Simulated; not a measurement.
# MoSeS (1T monolayer (Janus) type, one sheet): Wannier inputs, tried as typed

Which of these Wannier inputs for MoSeS (1T monolayer (Janus) type, one sheet) end well? Each is run as it stands.

Method: plane waves, PAW; the settings change from run to run, as each input shows.

1 further run of the same task is left out (it didn't finish).

### Step 1. Starting point

Symmetry: P3m1, No. 156, trigonal system. The conventional cell has a = 3.253 Å, b = 3.253 Å, c = 30.291 Å, α = 90.00°, β = 90.00°, γ = 120.00°. Mo (site symmetry 3m) has 3 S at 2.41 Å and 3 Se at 2.56 Å as nearest neighbours. S (site symmetry 3m) has 3 Mo at 2.41 Å as nearest neighbours. Around Se (site symmetry 3m) lie 3 Mo at 2.56 Å.

Coordinates:

```cif
data_structure
_symmetry_space_group_name_H-M 'P3m1'
_symmetry_Int_Tables_number 156
_cell_length_a 3.2525
_cell_length_b 3.2525
_cell_length_c 30.2914
_cell_angle_alpha 90.000
_cell_angle_beta 90.000
_cell_angle_gamma 120.000
_cell_volume 277.52
loop_
_atom_site_label
_atom_site_type_symbol
_atom_site_symmetry_multiplicity
_atom_site_Wyckoff_symbol
_atom_site_fract_x
_atom_site_fract_y
_atom_site_fract_z
_atom_site_occupancy
Mo1 Mo 1 a 0.00000 0.00000 0.29962 1
S1 S 1 b 0.33333 0.66667 0.34954 1
Se1 Se 1 c 0.66667 0.33333 0.24218 1
```

The cell was relaxed beforehand with r2SCAN; those runs aren't shown. No spin polarisation is used; should the compound be magnetic, its bands and low-energy spectrum would differ. The cell holds one sheet and vacuum, and is periodic in the plane alone; ε, where given, is a mean over the whole height of the cell, so ε₂ and ε₁ − 1 scale inversely with that height and aren't the sheet's own values.

### Step 2. Run 1

File input.yaml:

```yaml
crystal:
  lattice:
    - [3.2525386376, 0.0, 0.0]
    - [-1.6262693188, 2.816781087, 0.0]
    - [0.0, 0.0, 30.2913619384]
  atoms:
    - { symbol: Mo, position: [0.0, 0.0, 0.299619772] }
    - { symbol: S, position: [0.3333333333, 0.6666666667, 0.349539633] }
    - { symbol: Se, position: [0.6666666667, 0.3333333333, 0.2421838122] }
  periodic: [true, true, false]
kpoints:
  mp_grid: { grid: [9, 9, 1] }
  band_path:
    path:
      - [0, 0, 0]
      - [0.5, 0, 0]
      - [0.3333333333333, 0.3333333333333, 0]
      - [0, 0, 0]
    npoints: 10
hamiltonian:
  xc: pbe
scf:
  occupations: { method: fermi_dirac, width: 0.02 }
  n_extra_bands: 6
output:
  forces: false
  stress: false
  eigenvalues: true
  wannier:
    kmesh: [6, 6, 1]
    projections:
      - { species: S, l: s, shell: 3 }
      - { species: S, l: p, shell: 3 }
      - { species: Se, l: s, shell: 4 }
      - { species: Se, l: p, shell: 4 }
    minimise: true
    write_hr: true
    conv_tol: 1.0e-08
    max_iter: 3000
```

What it wrote, cut to the lines that bear on the results:

```text
scf.n_extra_bands = 6 over 18 filled bands (N_el = 36.0): the run solves 24 bands
[...]
Pseudopotentials: kind: paw
Pseudopotential: Mo, paw, valence charge 14, recommended cutoff 420 eV (normal), Mo.paw
Pseudopotential: S, paw, valence charge 6, recommended cutoff 420 eV (normal), S.paw
Pseudopotential: Se, paw, valence charge 16, recommended cutoff 420 eV (normal), Se.paw
Functional definition: PBE
[...]
Crystal: 3 atoms, lattice volume = 277.520 Å³
Basis set: ecut = 420 eV, 5537 PW (Γ)
Bands: 24, of which v1, the nominal top of the filled ones, is band 18 counted from 1 (17 counted from 0)
Symmetry: 6 space group operations
Space group: P3m1 (ITA 156), of the structure as read, at distance tolerance 6.5e-5 Å
k-points: 12 of 81 (time reversal used)
[...]
SCF iter   1: F=—  HF=-11328.755071 eV  |F-HF|=—  |Δ(HF+E_count)|=         —  Δρ=2.37e-3  dr2=8.85e-2  ethr=1.77e-3  ⟨swp⟩=16.0  Hψ=2466  notcnv=0
[...]
SCF iter   6: F=-11328.750978 eV  HF=-11328.750978 eV  |F-HF|=8.80e-9  |Δ(HF+E_count)|=   6.25e-7  Δρ=4.85e-6  dr2=8.54e-8  ethr=2.78e-10  ⟨swp⟩=10.1  Hψ=1341  notcnv=0
[...]
NSCF: frozen V_eff on 31 k-points, pencils in batches of 32, up to order 108
NSCF: frozen V_eff on 10 k-points, pencils in batches of 32, up to order 96
WARN: eigensolver did not converge (k=0): 3 band(s) unlocked after 20 sweeps at ethr=1.02e-12 eV (storage-precision floor; scheduled 1.00e-12 eV) (lowest unlocked band 21, counted from 0; max residual 1.63e-1 eV among the unlocked bands, 1.63e-1 eV over every band; other slots of this [...]
WARN: eigensolver did not converge in 10 slots of this pass, the one above among them; of largest residual over every band (k=1): 3 band(s) unlocked (lowest unlocked band 20, counted from 0; max residual 3.04e-1 eV among the unlocked bands, 3.04e-1 eV over every band); of lowest unlocked [...]
the Wannier pass solved 10 of the 36 points of its mesh, and has the states at the others by symmetry: states obtained by the crystal's operations at points that were solved too leave a residual of 1.87e-13 eV (read by the count's bands and the next), within 8.33e-6 eV
NSCF: frozen V_eff on 10 k-points, pencils in batches of 32, up to order 120
the Wannier pass solved 10 of the 36 points of its mesh, and has the states at the others by symmetry: states obtained by the crystal's operations at points that were solved too leave a residual of 1.04e-13 eV (read by the count's bands and the next), within 8.33e-6 eV
SCF converged after 6 iterations
Free energy (F): -11328.750978 eV
[...]
E sigma→0 (E₀):  -11328.749841 eV
Entropy (-TS):   -0.002274 eV (-0.758 meV/atom)
Fermi energy:    -4.726414 eV
[...]
--- Band table (eV; the first three rows and the last of 12) ---
  k-point 0: bands = ["-66.5458", "-53.1301", "-53.1301", "-53.0742", "-53.0742", "-53.0525", "-40.6078", "-40.5431", "-40.5431", "-19.8082", "-18.6405", "-11.0565", "-8.5283", "-8.5283", "-7.8739", "-5.7231", "-5.7231", "-5.6592", "-4.6935", "-4.6935", "-1.5606 (-1.5606°)", "-1.5606 [...]
  ° read free of the cell's end (the report's vacuum.weakly_bound_levels)
Wannier search: line search 1 of at most 3000: gauge-dependent spread (as the search counts it) 3.9730556 Å², largest recent change 8.8e-1 Å² and fall left 1.0e-1 Å² against conv_tol 1.0e-8 Å², 0 stops escaped
```

Wall time 3.9 s (1 × NVIDIA H100 80GB HBM3 with 2 threads of AMD EPYC 7R13 (Zen 3), shared host); peak host memory 1.2 GiB.

The run ended, but the log doubts its result. The cause: the eigensolver left some bands unconverged. The analysis is set aside.

### Step 3. Run 2

Changes to input.yaml since step 2:

```diff
@@ -29,3 +29,3 @@
   wannier:
-    kmesh: [6, 6, 1]
+    kmesh: [12, 12, 1]
     projections:
```

What it wrote, cut to the lines that bear on the results:

```text
scf.n_extra_bands = 6 over 18 filled bands (N_el = 36.0): the run solves 24 bands
[...]
[... 5 set-up lines as earlier in the session ...]
[...]
Crystal: 3 atoms, lattice volume = 277.520 Å³
Basis set: ecut = 420 eV, 5537 PW (Γ)
Bands: 24, of which v1, the nominal top of the filled ones, is band 18 counted from 1 (17 counted from 0)
[... 2 set-up lines as earlier in the session ...]
k-points: 12 of 81 (time reversal used)
[...]
SCF iter   1: F=—  HF=-11328.755071 eV  |F-HF|=—  |Δ(HF+E_count)|=         —  Δρ=2.37e-3  dr2=8.85e-2  ethr=1.77e-3  ⟨swp⟩=16.0  Hψ=2466  notcnv=0
[...]
SCF iter   6: F=-11328.750978 eV  HF=-11328.750978 eV  |F-HF|=8.80e-9  |Δ(HF+E_count)|=   6.25e-7  Δρ=4.85e-6  dr2=8.54e-8  ethr=2.78e-10  ⟨swp⟩=10.1  Hψ=1341  notcnv=0
[...]
WARN: eigensolver did not converge (k=0): 3 band(s) unlocked after 20 sweeps at ethr=1.02e-12 eV (storage-precision floor; scheduled 1.00e-12 eV) (lowest unlocked band 21, counted from 0; max residual 1.63e-1 eV among the unlocked bands, 1.63e-1 eV over every band; other slots of this [...]
WARN: eigensolver did not converge in 21 slots of this pass, the one above among them; of largest residual over every band (k=19): 2 band(s) unlocked (lowest unlocked band 22, counted from 0; max residual 5.29e-1 eV among the unlocked bands, 5.29e-1 eV over every band); of lowest unlocked [...]
the Wannier pass solved 21 of the 144 points of its mesh, and has the states at the others by symmetry: states obtained by the crystal's operations at points that were solved too leave a residual of 1.60e-13 eV (read by the count's bands and the next), within 5.56e-6 eV
NSCF: frozen V_eff on 21 k-points, pencils in batches of 32, up to order 120
the Wannier pass solved 21 of the 144 points of its mesh, and has the states at the others by symmetry: states obtained by the crystal's operations at points that were solved too leave a residual of 7.66e-14 eV (read by the count's bands and the next), within 5.56e-6 eV
SCF converged after 6 iterations
Free energy (F): -11328.750978 eV
[...]
E sigma→0 (E₀):  -11328.749841 eV
Entropy (-TS):   -0.002274 eV (-0.758 meV/atom)
Fermi energy:    -4.726414 eV
[...]
--- Band table (eV; the first three rows and the last of 12) ---
[... band rows left out ...]
[...]
  ° read free of the cell's end (the report's vacuum.weakly_bound_levels)
Wannier search: line search 1 of at most 3000: gauge-dependent spread (as the search counts it) 4.1750623 Å², largest recent change 9.8e-1 Å² and fall left 4.8e-2 Å² against conv_tol 1.0e-8 Å², 0 stops escaped
```

Run time: 5 s. Hardware: 1 × NVIDIA H100 80GB HBM3 with 2 threads of AMD EPYC 7R13 (Zen 3), shared host; peak host memory 1.2 GiB.

The run ended, but the log doubts its result. The cause: the eigensolver left some bands unconverged. The analysis is set aside.

### Step 4. Run 3

Changes to input.yaml since step 3:

```diff
@@ -29,8 +29,4 @@
   wannier:
-    kmesh: [12, 12, 1]
-    projections:
-      - { species: S, l: s, shell: 3 }
-      - { species: S, l: p, shell: 3 }
-      - { species: Se, l: s, shell: 4 }
-      - { species: Se, l: p, shell: 4 }
+    kmesh: [6, 6, 1]
+    projections: [{ species: S, l: p, shell: 3 }, { species: Se, l: p, shell: 4 }]
     minimise: true
```

What it wrote, cut to the lines that bear on the results:

```text
scf.n_extra_bands = 6 over 18 filled bands (N_el = 36.0): the run solves 24 bands
[...]
[... 5 set-up lines as earlier in the session ...]
[...]
Crystal: 3 atoms, lattice volume = 277.520 Å³
Basis set: ecut = 420 eV, 5537 PW (Γ)
Bands: 24, of which v1, the nominal top of the filled ones, is band 18 counted from 1 (17 counted from 0)
[... 2 set-up lines as earlier in the session ...]
k-points: 12 of 81 (time reversal used)
[...]
SCF iter   1: F=—  HF=-11328.755071 eV  |F-HF|=—  |Δ(HF+E_count)|=         —  Δρ=2.37e-3  dr2=8.85e-2  ethr=1.77e-3  ⟨swp⟩=16.0  Hψ=2466  notcnv=0
[...]
SCF iter   6: F=-11328.750978 eV  HF=-11328.750978 eV  |F-HF|=8.80e-9  |Δ(HF+E_count)|=   6.25e-7  Δρ=4.85e-6  dr2=8.54e-8  ethr=2.78e-10  ⟨swp⟩=10.1  Hψ=1341  notcnv=0
[...]
WARN: eigensolver did not converge (k=0): 3 band(s) unlocked after 20 sweeps at ethr=1.02e-12 eV (storage-precision floor; scheduled 1.00e-12 eV) (lowest unlocked band 21, counted from 0; max residual 1.63e-1 eV among the unlocked bands, 1.63e-1 eV over every band; other slots of this [...]
WARN: eigensolver did not converge in 10 slots of this pass, the one above among them; of largest residual over every band (k=1): 3 band(s) unlocked (lowest unlocked band 20, counted from 0; max residual 3.04e-1 eV among the unlocked bands, 3.04e-1 eV over every band); of lowest unlocked [...]
the Wannier pass solved 10 of the 36 points of its mesh, and has the states at the others by symmetry: states obtained by the crystal's operations at points that were solved too leave a residual of 1.87e-13 eV (read by the count's bands and the next), within 8.33e-6 eV
NSCF: frozen V_eff on 10 k-points, pencils in batches of 32, up to order 112
the Wannier pass solved 10 of the 36 points of its mesh, and has the states at the others by symmetry: states obtained by the crystal's operations at points that were solved too leave a residual of 1.17e-13 eV (read by the count's bands and the next), within 8.33e-6 eV
SCF converged after 6 iterations
Free energy (F): -11328.750978 eV
[...]
E sigma→0 (E₀):  -11328.749841 eV
Entropy (-TS):   -0.002274 eV (-0.758 meV/atom)
Fermi energy:    -4.726414 eV
[...]
--- Band table (eV; the first three rows and the last of 12) ---
[... band rows left out ...]
[...]
  ° read free of the cell's end (the report's vacuum.weakly_bound_levels)
Wannier search: line search 1 of at most 3000: gauge-dependent spread (as the search counts it) 0.7563858 Å², largest recent change 6.7e-2 Å² and fall left 9.6e-5 Å² against conv_tol 1.0e-8 Å², 0 stops escaped
```

Run time: 4.8 s. Hardware: 1 × NVIDIA H100 80GB HBM3 with 2 threads of AMD EPYC 7R13 (Zen 3), shared host; peak host memory 1.2 GiB.

The run ended, but the log doubts its result. The cause: the eigensolver left some bands unconverged. The analysis is set aside.

### Step 5. Run 4

Changes to input.yaml since step 4:

```diff
@@ -23,3 +23,3 @@
   occupations: { method: fermi_dirac, width: 0.02 }
-  n_extra_bands: 6
+  n_extra_bands: 12
 output:
@@ -30,3 +30,9 @@
     kmesh: [6, 6, 1]
-    projections: [{ species: S, l: p, shell: 3 }, { species: Se, l: p, shell: 4 }]
+    projections:
+      - { species: S, l: s, shell: 3 }
+      - { species: S, l: p, shell: 3 }
+      - { species: Se, l: s, shell: 4 }
+      - { species: Se, l: p, shell: 4 }
+      - { species: Mo, l: s, shell: 5 }
+      - { species: Mo, l: p, shell: 5 }
     minimise: true
@@ -35 +41,6 @@
     max_iter: 3000
+    disentanglement: { window: [-30.52, 11.48], frozen_window: [-12.52, -3.02] }
+  write_density: true
+  write_potential: true
+  elf: true
+  volumetric_format: npy
```

What it wrote, cut to the lines that bear on the results:

```text
Mo: the file doesn't list 5p, so it is added from the neutral free atom; the dataset's partial waves leave at most 1.8e-3 of an orbital's norm unspanned inside its sphere
scf.n_extra_bands = 12 over 18 filled bands (N_el = 36.0): the run solves 30 bands
[...]
[... 5 set-up lines as earlier in the session ...]
[...]
Crystal: 3 atoms, lattice volume = 277.520 Å³
Basis set: ecut = 420 eV, 5537 PW (Γ)
Bands: 30, of which v1, the nominal top of the filled ones, is band 18 counted from 1 (17 counted from 0)
[... 2 set-up lines as earlier in the session ...]
k-points: 12 of 81 (time reversal used)
[...]
SCF iter   1: F=—  HF=-11328.755098 eV  |F-HF|=—  |Δ(HF+E_count)|=         —  Δρ=2.37e-3  dr2=8.86e-2  ethr=1.77e-3  ⟨swp⟩=13.1  Hψ=2959  notcnv=0  defer=14
[...]
WARN: eigensolver did not converge in 6 slots of this pass, the one above among them; of largest residual over every band (k=8): 2 band(s) unlocked (lowest unlocked band 27, counted from 0; max residual 3.78e-4 eV among the unlocked bands, 3.78e-4 eV over every band); of lowest unlocked [...]
the Wannier pass solved 10 of the 36 points of its mesh, and has the states at the others by symmetry: states obtained by the crystal's operations at points that were solved too leave a residual of 3.99e-13 eV (read by the count's bands and the next), within 8.33e-6 eV
NSCF: frozen V_eff on 10 k-points
the Wannier pass solved 10 of the 36 points of its mesh, and has the states at the others by symmetry: states obtained by the crystal's operations at points that were solved too leave a residual of 6.92e-13 eV (read by the count's bands and the next), within 8.33e-6 eV
WARN: The output density's exchange-correlation potential varies sharply where the density is thin. Do not read a vacuum level from v_tot or v_xc, or from such a field of the output density. On a cell that repeats whose density bears no net charge and no dipole along the vacuum's axis use [...]
SCF converged after 7 iterations
Free energy (F): -11328.750978 eV
[...]
E sigma→0 (E₀):  -11328.749841 eV
Entropy (-TS):   -0.002274 eV (-0.758 meV/atom)
Fermi energy:    -4.726531 eV
[...]
--- Band table (eV; the first three rows and the last of 12) ---
[...]
  ° read free of the cell's end (the report's vacuum.weakly_bound_levels)
Wannier search: line search 1 of at most 3000: gauge-dependent spread (as the search counts it) 50.1305804 Å², largest recent change 1.6e1 Å² and fall left 3.1e0 Å² against conv_tol 1.0e-8 Å², 0 stops escaped
```

Wall time 11 s (1 × NVIDIA H100 80GB HBM3 with 2 threads of AMD EPYC 7R13 (Zen 3), shared host); peak host memory 1.2 GiB.

The run ended, but the log doubts its result. The cause: the eigensolver left some bands unconverged. The analysis is set aside.

### Step 6. Run 5

Changes to input.yaml since step 5:

```diff
@@ -23,3 +23,3 @@
   occupations: { method: fermi_dirac, width: 0.02 }
-  n_extra_bands: 12
+  n_extra_bands: 6
 output:
@@ -31,8 +31,5 @@
     projections:
-      - { species: S, l: s, shell: 3 }
+      - { species: Mo, l: d, shell: 4 }
       - { species: S, l: p, shell: 3 }
-      - { species: Se, l: s, shell: 4 }
       - { species: Se, l: p, shell: 4 }
-      - { species: Mo, l: s, shell: 5 }
-      - { species: Mo, l: p, shell: 5 }
     minimise: true
@@ -41,6 +38 @@
     max_iter: 3000
-    disentanglement: { window: [-30.52, 11.48], frozen_window: [-12.52, -3.02] }
-  write_density: true
-  write_potential: true
-  elf: true
-  volumetric_format: npy
```

What it wrote, cut to the lines that bear on the results:

```text
scf.n_extra_bands = 6 over 18 filled bands (N_el = 36.0): the run solves 24 bands
[...]
[... 5 set-up lines as earlier in the session ...]
[...]
Crystal: 3 atoms, lattice volume = 277.520 Å³
Basis set: ecut = 420 eV, 5537 PW (Γ)
Bands: 24, of which v1, the nominal top of the filled ones, is band 18 counted from 1 (17 counted from 0)
[... 2 set-up lines as earlier in the session ...]
k-points: 12 of 81 (time reversal used)
[...]
SCF iter   1: F=—  HF=-11328.755071 eV  |F-HF|=—  |Δ(HF+E_count)|=         —  Δρ=2.37e-3  dr2=8.85e-2  ethr=1.77e-3  ⟨swp⟩=16.0  Hψ=2466  notcnv=0
[...]
SCF iter   6: F=-11328.750978 eV  HF=-11328.750978 eV  |F-HF|=8.80e-9  |Δ(HF+E_count)|=   6.25e-7  Δρ=4.85e-6  dr2=8.54e-8  ethr=2.78e-10  ⟨swp⟩=10.1  Hψ=1341  notcnv=0
[...]
NSCF: frozen V_eff on 31 k-points, pencils in batches of 32, up to order 108
NSCF: frozen V_eff on 10 k-points, pencils in batches of 32, up to order 96
[...]
WARN: eigensolver did not converge (k=0): 3 band(s) unlocked after 20 sweeps at ethr=1.02e-12 eV (storage-precision floor; scheduled 1.00e-12 eV) (lowest unlocked band 21, counted from 0; max residual 1.63e-1 eV among the unlocked bands, 1.63e-1 eV over every band; other slots of this [...]
WARN: eigensolver did not converge in 10 slots of this pass, the one above among them; of largest residual over every band (k=1): 3 band(s) unlocked (lowest unlocked band 20, counted from 0; max residual 3.04e-1 eV among the unlocked bands, 3.04e-1 eV over every band); of lowest unlocked [...]
the Wannier pass solved 10 of the 36 points of its mesh, and has the states at the others by symmetry: states obtained by the crystal's operations at points that were solved too leave a residual of 1.87e-13 eV (read by the count's bands and the next), within 8.33e-6 eV
NSCF: frozen V_eff on 10 k-points
the Wannier pass solved 10 of the 36 points of its mesh, and has the states at the others by symmetry: states obtained by the crystal's operations at points that were solved too leave a residual of 2.57e-13 eV (read by the count's bands and the next), within 8.33e-6 eV
SCF converged after 6 iterations
Free energy (F): -11328.750978 eV
[...]
E sigma→0 (E₀):  -11328.749841 eV
Entropy (-TS):   -0.002274 eV (-0.758 meV/atom)
Fermi energy:    -4.726414 eV
[...]
--- Band table (eV; the first three rows and the last of 12) ---
[... band rows left out ...]
[...]
  ° read free of the cell's end (the report's vacuum.weakly_bound_levels)
Wannier search: line search 1 of at most 3000: gauge-dependent spread (as the search counts it) 1.1839819 Å², largest recent change 2.7e-1 Å² and fall left 3.3e-4 Å² against conv_tol 1.0e-8 Å², 0 stops escaped
WARN: <dir> 46 periodic images of 46 elements of H(R) lie 4.88e-4 to 1.95e-3 Å beyond their element's nearest image, near the 9.77e-4 Å window within which an element is shared among its images; whether they share it moves the interpolated H(k) by 1.1e-2 eV (Frobenius norm, root mean [...]
```

It took 7 s on 1 × NVIDIA H100 80GB HBM3 with 2 threads of AMD EPYC 7R13 (Zen 3), shared host; peak host memory 1.2 GiB.

The run ended, but the log doubts its result. The cause: the eigensolver left some bands unconverged. The analysis is set aside.

### Step 7. How the runs ended

| run | settings | ended | fault | time |
| --- | --- | --- | --- | --- |
| 1 | PBE, 8 functions, 6×6×1 | ended with warnings | the eigensolver left some bands unconverged | 3.9 s |
| 2 | PBE, 8 functions, 12×12×1 | ended with warnings | the eigensolver left some bands unconverged | 5 s |
| 3 | PBE, 6 functions, 6×6×1 | ended with warnings | the eigensolver left some bands unconverged | 4.8 s |
| 4 | PBE, 12 functions, 6×6×1, window -30.52 to 11.48 eV, frozen -12.52 to -3.02 eV | ended with warnings | the eigensolver left some bands unconverged | 11 s |
| 5 | PBE, 11 functions, 6×6×1 | ended with warnings | the eigensolver left some bands unconverged | 7 s |

**Reading.** 5 ended with warnings. No run passed without a fault or warning, so no result is quoted.
